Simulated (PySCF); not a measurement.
# C₃H₅BF₂O: core binding energies at several levels of theory, part 3 of 4

PySCF 2.14.0. Atoms count from 0.

### 8 X-ray photoelectron lines: SCAN, X2C

What the job is given:

```
{"job": {"kind": "xps", "basis": "pcX-1"}, "charge": 0, "multiplicity": 1}
F     -1.625445     0.826919     1.457585
B     -1.800753     0.136270     0.345707
F     -3.028851     0.105159    -0.135764
C     -0.622928    -0.608959    -0.359992
C      0.720775    -0.375825     0.270398
C      1.602772     0.708703    -0.160794
O      1.859806    -0.630627    -0.520867
H     -0.861131    -1.688780    -0.369590
H     -0.601734    -0.315851    -1.423802
H      0.813049    -0.712508     1.313303
H      1.281302     1.369833    -0.977447
H      2.305573     1.159556     0.551532
```

Level: delta-SCF UKS SCAN, pcX-1 on the ionised atom, pcseg-1 elsewhere, spin-free X2C.

The log of the run:

```text
ground state, core basis on atom 0 (F), 133 functions
  cycle   1  E = -417.09766506  |g| = 8.31e-01
  cycle   2  E = -416.87214595  |g| = 1.43e+00
  cycle   3  E = -417.20893736  |g| = 1.85e-01
  cycle   4  E = -417.21603725  |g| = 5.05e-02
  cycle   5  E = -417.21642800  |g| = 2.27e-02
  cycle   6  E = -417.21651270  |g| = 4.96e-03
  cycle   7  E = -417.21651815  |g| = 1.39e-03
  cycle   8  E = -417.21651916  |g| = 7.38e-04
  cycle   9  E = -417.21651852  |g| = 1.43e-04
  E(ground) = -417.22033980 Eh
hole in F 1s of atom 0
  cycle   1  E = -390.84409442  |g| = 2.57e+00
  cycle   2  E = -390.11448652  |g| = 2.34e+00
  cycle   3  E = -391.19069068  |g| = 1.09e+00
  cycle   4  E = -391.64723108  |g| = 3.97e-01
  cycle   5  E = -391.69445901  |g| = 1.52e-01
  cycle   6  E = -391.70435958  |g| = 3.59e-02
  cycle   7  E = -391.70496163  |g| = 7.16e-03
  cycle   8  E = -391.70498188  |g| = 2.94e-03
  cycle   9  E = -391.70498694  |g| = 1.11e-03
  cycle  10  E = -391.70498736  |g| = 2.96e-04
  E(ion) = -391.71582071 Eh   <S^2> = 0.7560   hole on atom = 1.000   binding energy = 694.013 eV
ground state, core basis on atom 1 (B), 133 functions
  cycle   1  E = -417.21886221  |g| = 3.49e-02
  cycle   2  E = -417.21863830  |g| = 4.78e-02
  cycle   3  E = -417.21898592  |g| = 8.21e-03
  cycle   4  E = -417.21899304  |g| = 3.17e-03
  cycle   5  E = -417.21899520  |g| = 5.10e-04
  cycle   6  E = -417.21899631  |g| = 2.24e-04
  E(ground) = -417.22154084 Eh
hole in B 1s of atom 1
  cycle   1  E = -409.50391403  |g| = 1.16e+00
  cycle   2  E = -407.21873601  |g| = 2.14e+00
  cycle   3  E = -409.49398911  |g| = 9.30e-01
  cycle   4  E = -409.82885283  |g| = 2.77e-01
  cycle   5  E = -409.86201797  |g| = 1.65e-01
  cycle   6  E = -409.65486292  |g| = 5.45e-01
  cycle   7  E = -409.87322494  |g| = 3.76e-02
  cycle   8  E = -409.80427487  |g| = 3.29e-01
  cycle   9  E = -409.80892678  |g| = 3.18e-01
  cycle  10  E = -409.85731907  |g| = 1.65e-01
  cycle  11  E = -409.83437139  |g| = 2.50e-01
  cycle  12  E = -409.87255893  |g| = 4.56e-02
  cycle  13  E = -409.87297388  |g| = 4.00e-02
  cycle  14  E = -409.87398011  |g| = 3.65e-03
  cycle  15  E = -409.87398328  |g| = 2.16e-03
  cycle  16  E = -409.87397627  |g| = 4.50e-03
  cycle  17  E = -409.87393081  |g| = 9.44e-03
  cycle  18  E = -409.87398400  |g| = 2.29e-03
  cycle  19  E = -409.87398729  |g| = 8.13e-04
  cycle  20  E = -409.87398726  |g| = 3.19e-04
  E(ion) = -409.87947986 Eh   <S^2> = 0.9271   hole on atom = 1.000   binding energy = 199.788 eV
ground state, core basis on atom 3 (C), 133 functions
  cycle   1  E = -417.21943724  |g| = 3.12e-02
  cycle   2  E = -417.21934270  |g| = 3.42e-02
  cycle   3  E = -417.21961235  |g| = 5.09e-03
  cycle   4  E = -417.21961475  |g| = 4.41e-03
  cycle   5  E = -417.21961651  |g| = 7.13e-04
  cycle   6  E = -417.21961755  |g| = 2.30e-04
  E(ground) = -417.22052704 Eh
hole in C 1s of atom 3
  cycle   1  E = -405.96802975  |g| = 1.51e+00
  cycle   2  E = -405.29977135  |g| = 1.82e+00
  cycle   3  E = -406.43486633  |g| = 4.76e-01
  cycle   4  E = -406.47636423  |g| = 3.49e-01
  cycle   5  E = -406.52029377  |g| = 6.27e-02
  cycle   6  E = -406.52134717  |g| = 3.63e-02
  cycle   7  E = -406.52183198  |g| = 5.60e-03
  cycle   8  E = -406.52184540  |g| = 3.16e-03
  cycle   9  E = -406.52185108  |g| = 1.16e-03
  cycle  10  E = -406.52185128  |g| = 6.46e-04
  cycle  11  E = -406.52185162  |g| = 3.48e-04
  E(ion) = -406.52173696 Eh   <S^2> = 0.7664   hole on atom = 1.000   binding energy = 291.129 eV
ground state, core basis on atom 4 (C), 133 functions
  cycle   1  E = -417.21966156  |g| = 4.51e-02
  cycle   2  E = -417.21937106  |g| = 5.57e-02
  cycle   3  E = -417.22008674  |g| = 5.83e-03
  cycle   4  E = -417.22008950  |g| = 4.70e-03
  cycle   5  E = -417.22009134  |g| = 1.01e-03
  cycle   6  E = -417.22009197  |g| = 3.25e-04
  E(ground) = -417.22073024 Eh
hole in C 1s of atom 4
  cycle   1  E = -405.91228987  |g| = 1.51e+00
  cycle   2  E = -404.95722804  |g| = 2.05e+00
  cycle   3  E = -406.37565934  |g| = 4.95e-01
  cycle   4  E = -406.42618635  |g| = 3.35e-01
  cycle   5  E = -406.46753118  |g| = 7.82e-02
  cycle   6  E = -406.46987288  |g| = 2.42e-02
  cycle   7  E = -406.47016041  |g| = 5.68e-03
  cycle   8  E = -406.47018258  |g| = 3.39e-03
  cycle   9  E = -406.47018882  |g| = 2.10e-03
  cycle  10  E = -406.47019179  |g| = 8.74e-04
  cycle  11  E = -406.47019203  |g| = 4.12e-04
  E(ion) = -406.46934715 Eh   <S^2> = 0.7736   hole on atom = 1.000   binding energy = 292.560 eV
ground state, core basis on atom 5 (C), 133 functions
  cycle   1  E = -417.21902911  |g| = 4.67e-02
  cycle   2  E = -417.21842554  |g| = 6.70e-02
  cycle   3  E = -417.21949220  |g| = 4.56e-03
  cycle   4  E = -417.21949624  |g| = 2.85e-03
  cycle   5  E = -417.21949784  |g| = 8.10e-04
  cycle   6  E = -417.21949642  |g| = 1.78e-04
  E(ground) = -417.22013932 Eh
hole in C 1s of atom 5
  cycle   1  E = -405.92199233  |g| = 1.50e+00
  cycle   2  E = -405.09272003  |g| = 1.95e+00
  cycle   3  E = -406.38294457  |g| = 4.90e-01
  cycle   4  E = -406.43124336  |g| = 3.36e-01
  cycle   5  E = -406.47371528  |g| = 6.81e-02
  cycle   6  E = -406.47539883  |g| = 2.58e-02
  cycle   7  E = -406.47573478  |g| = 6.20e-03
  cycle   8  E = -406.47575520  |g| = 3.87e-03
  cycle   9  E = -406.47576312  |g| = 1.69e-03
  cycle  10  E = -406.47576472  |g| = 7.63e-04
  cycle  11  E = -406.47576625  |g| = 3.88e-04
  E(ion) = -406.47503194 Eh   <S^2> = 0.7726   hole on atom = 1.000   binding energy = 292.389 eV
ground state, core basis on atom 6 (O), 133 functions
  cycle   1  E = -417.22019738  |g| = 3.91e-02
  cycle   2  E = -417.21996129  |g| = 4.51e-02
  cycle   3  E = -417.22047204  |g| = 6.55e-03
  cycle   4  E = -417.22048004  |g| = 4.48e-03
  cycle   5  E = -417.22048261  |g| = 8.25e-04
  cycle   6  E = -417.22048254  |g| = 2.90e-04
  E(ground) = -417.21884151 Eh
hole in O 1s of atom 6
  cycle   1  E = -396.61522276  |g| = 2.21e+00
  cycle   2  E = -395.85595052  |g| = 2.34e+00
  cycle   3  E = -397.32261567  |g| = 5.48e-01
  cycle   4  E = -397.40825106  |g| = 1.94e-01
  cycle   5  E = -397.42244376  |g| = 8.55e-02
  cycle   6  E = -397.42484156  |g| = 2.69e-02
  cycle   7  E = -397.42507800  |g| = 8.42e-03
  cycle   8  E = -397.42510411  |g| = 2.75e-03
  cycle   9  E = -397.42510749  |g| = 1.10e-03
  cycle  10  E = -397.42510839  |g| = 5.01e-04
  cycle  11  E = -397.42510815  |g| = 2.08e-04
  E(ion) = -397.42517233 Eh   <S^2> = 0.7650   hole on atom = 1.000   binding energy = 538.613 eV
```

Run time: 40 s. Hardware: 1 thread of Arm Neoverse V1, shared host; peak memory 0.54 GiB.

The holes in one table. −ε is the ground-state orbital energy:

| hole | stands for | environment | ΔSCF (eV) | −ε (eV) | ⟨S²⟩ |
| --- | --- | --- | --- | --- | --- |
| F1s on F0 | F0, F2 | fluorine bonded to B | 694.01 | 667.1 | 0.756 |
| B1s on B1 | B1 | boron bonded to C, 2 F | 199.79 (doubtful) | 183.0 | 0.927 |
| C1s on C3 | C3 | sp3 CH2 bonded to B | 291.13 | 273.8 | 0.766 |
| C1s on C4 | C4 | epoxide ring carbon | 292.56 | 275.3 | 0.774 |
| C1s on C5 | C5 | epoxide ring carbon | 292.39 | 275.1 | 0.773 |
| O1s on O6 | O6 | ether oxygen | 538.61 | 516.6 | 0.765 |

Each hole run stands for the others of its class of like atoms.

Doubtful: the ion did not converge, its hole moved, or its ⟨S²⟩ is well above 0.75.

### 9 Core-electron binding energies: SCAN, X2C

Same as in step 8 but for these lines:

```diff
@@ -1,2 +1,2 @@
-{"job": {"kind": "xps", "basis": "pcX-1"}, "charge": 0, "multiplicity": 1}
+{"job": {"kind": "xps", "basis": "def2-TZVP"}, "charge": 0, "multiplicity": 1}
 F     -1.625445     0.826919     1.457585
```

Level: delta-SCF UKS SCAN, def2-TZVP on the ionised atom, pcseg-1 elsewhere, spin-free X2C.

The log of the run:

```text
ground state, core basis on atom 0 (F), 140 functions
  cycle   1  E = -417.15520729  |g| = 8.33e-01
  cycle   2  E = -416.91579779  |g| = 1.46e+00
  cycle   3  E = -417.26969045  |g| = 1.79e-01
  cycle   4  E = -417.27643927  |g| = 5.13e-02
  cycle   5  E = -417.27684815  |g| = 2.27e-02
  cycle   6  E = -417.27693776  |g| = 4.88e-03
  cycle   7  E = -417.27694287  |g| = 1.53e-03
  cycle   8  E = -417.27694387  |g| = 8.29e-04
  cycle   9  E = -417.27694304  |g| = 1.64e-04
  E(ground) = -417.28052167 Eh
hole in F 1s of atom 0
  cycle   1  E = -390.89782584  |g| = 2.46e+00
  cycle   2  E = -389.97648904  |g| = 2.19e+00
  cycle   3  E = -391.05747945  |g| = 1.25e+00
  cycle   4  E = -391.70800088  |g| = 3.17e-01
  cycle   5  E = -391.73387639  |g| = 1.74e-01
  cycle   6  E = -391.74658081  |g| = 3.70e-02
  cycle   7  E = -391.74719612  |g| = 7.54e-03
  cycle   8  E = -391.74721954  |g| = 3.26e-03
  cycle   9  E = -391.74722349  |g| = 1.15e-03
  cycle  10  E = -391.74722326  |g| = 3.79e-04
  E(ion) = -391.75822981 Eh   <S^2> = 0.7558   hole on atom = 1.000   binding energy = 694.497 eV
ground state, core basis on atom 1 (B), 140 functions
  cycle   1  E = -417.24065610  |g| = 1.07e-01
  cycle   2  E = -417.23720335  |g| = 1.83e-01
  cycle   3  E = -417.24237770  |g| = 9.02e-03
  cycle   4  E = -417.24238788  |g| = 4.69e-03
  cycle   5  E = -417.24239329  |g| = 1.30e-03
  cycle   6  E = -417.24239104  |g| = 3.64e-04
  E(ground) = -417.24499098 Eh
hole in B 1s of atom 1
  cycle   1  E = -409.52797703  |g| = 1.14e+00
  cycle   2  E = -407.27424719  |g| = 2.04e+00
  cycle   3  E = -409.48070066  |g| = 9.60e-01
  cycle   4  E = -409.83722413  |g| = 2.90e-01
  cycle   5  E = -409.87178310  |g| = 1.95e-01
  cycle   6  E = -409.63944323  |g| = 5.76e-01
  cycle   7  E = -409.88672745  |g| = 4.62e-02
  cycle   8  E = -409.79989785  |g| = 3.68e-01
  cycle   9  E = -409.81803544  |g| = 3.31e-01
  cycle  10  E = -409.88324801  |g| = 8.98e-02
  cycle  11  E = -409.87456750  |g| = 1.48e-01
  cycle  12  E = -409.88174226  |g| = 1.01e-01
  cycle  13  E = -409.88791167  |g| = 2.05e-02
  cycle  14  E = -409.88812924  |g| = 1.44e-02
  cycle  15  E = -409.88824495  |g| = 1.96e-03
  cycle  16  E = -409.88824893  |g| = 1.76e-03
  cycle  17  E = -409.88825005  |g| = 7.33e-04
  cycle  18  E = -409.88825122  |g| = 1.05e-03
  cycle  19  E = -409.88825105  |g| = 3.38e-04
  E(ion) = -409.89448738 Eh   <S^2> = 0.8877   hole on atom = 1.000   binding energy = 200.017 eV
ground state, core basis on atom 3 (C), 140 functions
  cycle   1  E = -417.23834510  |g| = 3.12e-02
  cycle   2  E = -417.23816141  |g| = 4.59e-02
  cycle   3  E = -417.23849128  |g| = 4.52e-03
  cycle   4  E = -417.23849561  |g| = 2.38e-03
  cycle   5  E = -417.23849572  |g| = 6.84e-04
  cycle   6  E = -417.23849620  |g| = 2.52e-04
  E(ground) = -417.23991891 Eh
hole in C 1s of atom 3
  cycle   1  E = -405.98596153  |g| = 1.47e+00
  cycle   2  E = -405.33685984  |g| = 1.70e+00
  cycle   3  E = -406.41988513  |g| = 5.17e-01
  cycle   4  E = -406.48258537  |g| = 3.44e-01
  cycle   5  E = -406.52560585  |g| = 6.06e-02
  cycle   6  E = -406.52666886  |g| = 3.39e-02
  cycle   7  E = -406.52708973  |g| = 6.13e-03
  cycle   8  E = -406.52710535  |g| = 3.03e-03
  cycle   9  E = -406.52711136  |g| = 1.32e-03
  cycle  10  E = -406.52711380  |g| = 6.58e-04
  cycle  11  E = -406.52711356  |g| = 4.04e-04
  E(ion) = -406.52710997 Eh   <S^2> = 0.7655   hole on atom = 1.000   binding energy = 291.510 eV
ground state, core basis on atom 4 (C), 140 functions
  cycle   1  E = -417.24316644  |g| = 2.41e-02
  cycle   2  E = -417.24311677  |g| = 2.78e-02
  cycle   3  E = -417.24328322  |g| = 8.35e-03
  cycle   4  E = -417.24329465  |g| = 2.94e-03
  cycle   5  E = -417.24329613  |g| = 6.42e-04
  cycle   6  E = -417.24329561  |g| = 3.14e-04
  E(ground) = -417.24446889 Eh
hole in C 1s of atom 4
  cycle   1  E = -405.93511711  |g| = 1.48e+00
  cycle   2  E = -404.99230318  |g| = 1.94e+00
  cycle   3  E = -406.36368910  |g| = 5.39e-01
  cycle   4  E = -406.43549772  |g| = 3.36e-01
  cycle   5  E = -406.47792715  |g| = 7.31e-02
  cycle   6  E = -406.47999279  |g| = 2.54e-02
  cycle   7  E = -406.48030680  |g| = 6.18e-03
  cycle   8  E = -406.48033197  |g| = 3.64e-03
  cycle   9  E = -406.48034106  |g| = 2.31e-03
  cycle  10  E = -406.48034440  |g| = 8.36e-04
  cycle  11  E = -406.48034389  |g| = 4.80e-04
  E(ion) = -406.47958472 Eh   <S^2> = 0.7723   hole on atom = 1.000   binding energy = 292.927 eV
ground state, core basis on atom 5 (C), 140 functions
  cycle   1  E = -417.24228632  |g| = 2.43e-02
  cycle   2  E = -417.24217047  |g| = 3.38e-02
  cycle   3  E = -417.24239523  |g| = 7.66e-03
  cycle   4  E = -417.24240511  |g| = 3.03e-03
  cycle   5  E = -417.24240409  |g| = 6.99e-04
  cycle   6  E = -417.24240516  |g| = 2.27e-04
  E(ground) = -417.24347024 Eh
hole in C 1s of atom 5
  cycle   1  E = -405.94482537  |g| = 1.47e+00
  cycle   2  E = -405.13884321  |g| = 1.83e+00
  cycle   3  E = -406.36807232  |g| = 5.41e-01
  cycle   4  E = -406.44016588  |g| = 3.38e-01
  cycle   5  E = -406.48388745  |g| = 6.48e-02
  cycle   6  E = -406.48542218  |g| = 2.70e-02
  cycle   7  E = -406.48579226  |g| = 6.58e-03
  cycle   8  E = -406.48581391  |g| = 3.82e-03
  cycle   9  E = -406.48582174  |g| = 1.83e-03
  cycle  10  E = -406.48582467  |g| = 7.31e-04
  cycle  11  E = -406.48582601  |g| = 4.25e-04
  E(ion) = -406.48510885 Eh   <S^2> = 0.7713   hole on atom = 1.000   binding energy = 292.750 eV
ground state, core basis on atom 6 (O), 140 functions
  cycle   1  E = -417.26612010  |g| = 3.89e-02
  cycle   2  E = -417.26551231  |g| = 6.81e-02
  cycle   3  E = -417.26633917  |g| = 9.57e-03
  cycle   4  E = -417.26635355  |g| = 3.25e-03
  cycle   5  E = -417.26635575  |g| = 5.49e-04
  cycle   6  E = -417.26635518  |g| = 1.95e-04
  E(ground) = -417.26581763 Eh
hole in O 1s of atom 6
  cycle   1  E = -396.64982146  |g| = 2.14e+00
  cycle   2  E = -395.91221952  |g| = 2.13e+00
  cycle   3  E = -397.30517913  |g| = 6.26e-01
  cycle   4  E = -397.43320724  |g| = 1.78e-01
  cycle   5  E = -397.44426205  |g| = 9.34e-02
  cycle   6  E = -397.44725837  |g| = 2.56e-02
  cycle   7  E = -397.44748626  |g| = 6.09e-03
  cycle   8  E = -397.44750054  |g| = 2.75e-03
  cycle   9  E = -397.44750462  |g| = 1.12e-03
  cycle  10  E = -397.44750489  |g| = 5.31e-04
  cycle  11  E = -397.44750555  |g| = 2.10e-04
  E(ion) = -397.44803177 Eh   <S^2> = 0.7647   hole on atom = 1.000   binding energy = 539.269 eV
```

Wall time 46 s (1 thread of Arm Neoverse V1, shared host); peak memory 0.54 GiB.

The holes in one table. −ε is the ground-state orbital energy:

| hole | stands for | environment | ΔSCF (eV) | −ε (eV) | ⟨S²⟩ |
| --- | --- | --- | --- | --- | --- |
| F1s on F0 | F0, F2 | fluorine bonded to B | 694.50 | 667.4 | 0.756 |
| B1s on B1 | B1 | boron bonded to C, 2 F | 200.02 (doubtful) | 183.0 | 0.888 |
| C1s on C3 | C3 | sp3 CH2 bonded to B | 291.51 | 273.8 | 0.765 |
| C1s on C4 | C4 | epoxide ring carbon | 292.93 | 275.3 | 0.772 |
| C1s on C5 | C5 | epoxide ring carbon | 292.75 | 275.0 | 0.771 |
| O1s on O6 | O6 | ether oxygen | 539.27 | 517.0 | 0.765 |

Each hole run stands for the others of its class of like atoms.

Doubtful: the ion did not converge, its hole moved, or its ⟨S²⟩ is well above 0.75.

(Part 3 of 4 ends here.)
